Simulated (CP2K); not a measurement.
**C2H9BSSi (SMILES BCSC[SiH3]): GFN1-xTB**

Aim: the vertical ionisation energy of C2H9BSSi at GFN1-xTB, from 2 runs. 

The calculation is run with CP2K 2026.2.

1 further run of the same task is left out (it didn't finish).

**1. The molecule**

The species is C2H9BSSi (14 atoms), meant as a singlet with charge 0. As SMILES, `BCSC[SiH3]`. The shape comes from a force field and isn't a relaxed structure. This is one conformer, not always the lowest.

Bond lengths: B1–C2 1.545 Å, C2–S3 1.797 Å, S3–C4 1.833 Å, C4–Si5 1.819 Å, B1–H6 1.167 Å, B1–H7 1.229 Å, C2–H8 1.140 Å, C2–H9 1.084 Å, C4–H10 1.155 Å, C4–H11 1.114 Å, Si5–H12 1.462 Å, Si5–H13 1.436 Å, Si5–H14 1.429 Å. Some angles: B1–C2–S3 108.1°, C2–S3–C4 98.0°, S3–C4–Si5 113.6°, B1–C2–H8 108.5°, B1–C2–H9 108.7°, S3–C2–H8 109.4°, S3–C2–H9 108.8°, C2–B1–H6 126.8°, C2–B1–H7 118.7°, S3–C4–H10 106.1°.

**2. The energy at GFN1-xTB**

File molecule.pdb:

```
HETATM    1 B    MOL A   1      -1.501   2.050   1.091  1.00  0.00           B
HETATM    2 C    MOL A   1      -1.106   0.794   0.282  1.00  0.00           C
HETATM    3 S    MOL A   1      -0.022  -0.210   1.305  1.00  0.00           S
HETATM    4 C    MOL A   1       0.398  -1.486   0.058  1.00  0.00           C
HETATM    5 Si   MOL A   1       1.771  -1.010  -1.036  1.00  0.00          SI
HETATM    6 H    MOL A   1      -1.165   2.316   2.176  1.00  0.00           H
HETATM    7 H    MOL A   1      -2.251   2.874   0.572  1.00  0.00           H
HETATM    8 H    MOL A   1      -0.544   1.128  -0.652  1.00  0.00           H
HETATM    9 H    MOL A   1      -2.003   0.227   0.062  1.00  0.00           H
HETATM   10 H    MOL A   1      -0.571  -1.682  -0.540  1.00  0.00           H
HETATM   11 H    MOL A   1       0.579  -2.440   0.603  1.00  0.00           H
HETATM   12 H    MOL A   1       1.469   0.229  -1.750  1.00  0.00           H
HETATM   13 H    MOL A   1       2.902  -0.742  -0.192  1.00  0.00           H
HETATM   14 H    MOL A   1       2.030  -2.076  -1.951  1.00  0.00           H
END
```

File qs.inp:

```
&GLOBAL
   PROJECT qs
   RUN_TYPE ENERGY
   PRINT_LEVEL MEDIUM
&END GLOBAL

&FORCE_EVAL
   METHOD QUICKSTEP
   &DFT
      CHARGE 0
      MULTIPLICITY 1
      &QS
         METHOD XTB
         EPS_DEFAULT 1.0E-10
         &XTB
            GFN_TYPE 1
            CHECK_ATOMIC_CHARGES F
         &END XTB
      &END QS
      &POISSON
         PERIODIC NONE
         POISSON_SOLVER ANALYTIC
      &END POISSON
      &SCF
         SCF_GUESS ATOMIC
         EPS_SCF 1.0E-06
         MAX_SCF 150
         &DIAGONALIZATION
            ALGORITHM STANDARD
         &END DIAGONALIZATION
         &MIXING
            METHOD DIRECT_P_MIXING
            ALPHA 0.4
         &END MIXING
      &END SCF
      &PRINT
         &MOMENTS
            PERIODIC F
            REFERENCE COM
            MAX_MOMENT 1
         &END MOMENTS
         &MO ON
            ENERGIES T
            OCCUPATION_NUMBERS T
            NDIGITS 6
            &EACH
               QS_SCF 0
            &END EACH
            ADD_LAST NUMERIC
         &END MO
         &HIRSHFELD OFF
         &END HIRSHFELD
      &END PRINT
   &END DFT
   &SUBSYS
      &CELL
         ABC [angstrom] 21.2 21.3 20.1
         PERIODIC NONE
      &END CELL
      &TOPOLOGY
         COORD_FILE_NAME molecule.pdb
         COORD_FILE_FORMAT PDB
         CONN_FILE_FORMAT OFF
         &CENTER_COORDINATES
         &END CENTER_COORDINATES
      &END TOPOLOGY
   &END SUBSYS
&END FORCE_EVAL
```

Command:

```sh
$ OMP_NUM_THREADS=1 cp2k.psmp -i qs.inp -o qs.out
```

Log (excerpt; [...] marks lines left out):

```text
CP2K| version string:                                       CP2K version 2026.2
[...]
 GLOBAL| Method name                                                        CP2K
[...]
 GLOBAL| Run type                                                         ENERGY
[...]
                             - Atoms:                                         14
[...]
                             - Spherical basis functions:                     48
[...]
 Number of electrons:                                                         30
[...]
     1 P_Mix/Diag. 0.40E+00    0.0     0.31324792       -15.9533601796 -1.60E+01
[...]
    12 DIIS/Diag.  0.56E-06    0.0     0.00000089       -15.9762971798 -5.89E-12
  *** SCF run converged in    12 steps ***
[...]
 TB_DIPOLE| Moment [Debye]         -0.98873519      -0.21668201      -0.37573054
 TB_DIPOLE| Derivative [a.u.]       0.00000000       0.00000000       0.00000000
[...]
 ENERGY| Total FORCE_EVAL ( QS ) energy [hartree]            -15.976297179843089
[...]
```

It took 0.28 s on 1 thread of Arm Neoverse V2, shared host.

**3. The doublet cation, same level**

molecule.pdb is that of step 2.

File gas.inp:

```
&FORCE_EVAL
  METHOD Quickstep
  &DFT
    CHARGE 1
    MULTIPLICITY 2
    LSD T
    &QS
      METHOD XTB
      EPS_DEFAULT 1.0E-10
      &XTB
        GFN_TYPE 1
        CHECK_ATOMIC_CHARGES F
      &END XTB
    &END QS
    &POISSON
      PERIODIC NONE
      POISSON_SOLVER ANALYTIC
    &END POISSON
    &SCF
      SCF_GUESS ATOMIC
      EPS_SCF 1.0E-06
      MAX_SCF 30
      &OT
        MINIMIZER DIIS
        PRECONDITIONER FULL_ALL
      &END OT
      &OUTER_SCF
        EPS_SCF 1.0E-06
        MAX_SCF 5
      &END OUTER_SCF
    &END SCF
    &PRINT
      &MOMENTS
        PERIODIC F
        REFERENCE COM
        MAX_MOMENT 1
      &END MOMENTS
      &MO_CUBES
        NLUMO 3
        NHOMO -1
        WRITE_CUBE F
      &END MO_CUBES
      &HIRSHFELD OFF
      &END HIRSHFELD
    &END PRINT
  &END DFT
  ! structure
  &SUBSYS
    ! vacuum box
    &CELL
      ABC 21.2 21.3 20.1
      PERIODIC NONE
    &END CELL
    &TOPOLOGY
      COORD_FILE_NAME molecule.pdb
      COORD_FILE_FORMAT PDB
      CONN_FILE_FORMAT OFF
      &CENTER_COORDINATES
      &END CENTER_COORDINATES
    &END TOPOLOGY
  &END SUBSYS
&END FORCE_EVAL
&GLOBAL
  PROJECT_NAME gas
  RUN_TYPE ENERGY
  PRINT_LEVEL MEDIUM
&END GLOBAL
```

Command:

```sh
$ OMP_NUM_THREADS=1 cp2k.psmp gas.inp > gas.out
```

Log (excerpt; [...] marks lines left out):

```text
CP2K| version string:                                       CP2K version 2026.2
[...]
 GLOBAL| Method name                                                        CP2K
[...]
 GLOBAL| Run type                                                         ENERGY
[...]
                             - Atoms:                                         14
[...]
                             - Spherical basis functions:                     48
[...]
 Number of electrons:                                                         15
[...]
     1 OT DIIS     0.15E+00    0.0     0.01549893       -15.4302336710 -1.54E+01
[...]
    30 OT DIIS     0.15E+00    0.0     0.00000085       -15.4682629288 -8.59E-10
  *** SCF run converged in    30 steps ***
[...]
 TB_DIPOLE| Moment [Debye]         -1.29819455      -0.35358902      -1.09316707
 TB_DIPOLE| Derivative [a.u.]       0.00000000       0.00000000       0.00000000
[...]
 ENERGY| Total FORCE_EVAL ( QS ) energy [hartree]            -15.468262928834182
[...]
```

Run time: 0.7 s. Hardware: 1 thread of Arm Neoverse V2, shared host.

**4. Results**

Level: GFN1-xTB.

| quantity | value |
| --- | --- |
| singlet C2H9BSSi: total energy | -15.97630 Eh |
| singlet C2H9BSSi: dipole moment (from atomic charges alone) | 1.08 D |
| singlet C2H9BSSi: HOMO energy | -10.57 eV |
| singlet C2H9BSSi: dispersion energy | -14.54 kJ/mol |
| doublet cation: total energy | -15.46826 Eh |
| doublet cation: HOMO energy (highest over α and β) | -16.83 eV |
| doublet cation: dispersion energy | -14.54 kJ/mol |
| vertical ionisation energy (to the doublet cation) | 13.824 eV |

In words: Removing an electron at fixed nuclei costs 13.82 eV (319 kcal/mol). No empirical shift is applied, and without it xTB methods put this difference several eV too high. The dipole (singlet C2H9BSSi) comes from point charges on the atoms alone, without atomic dipoles, so it is partial.
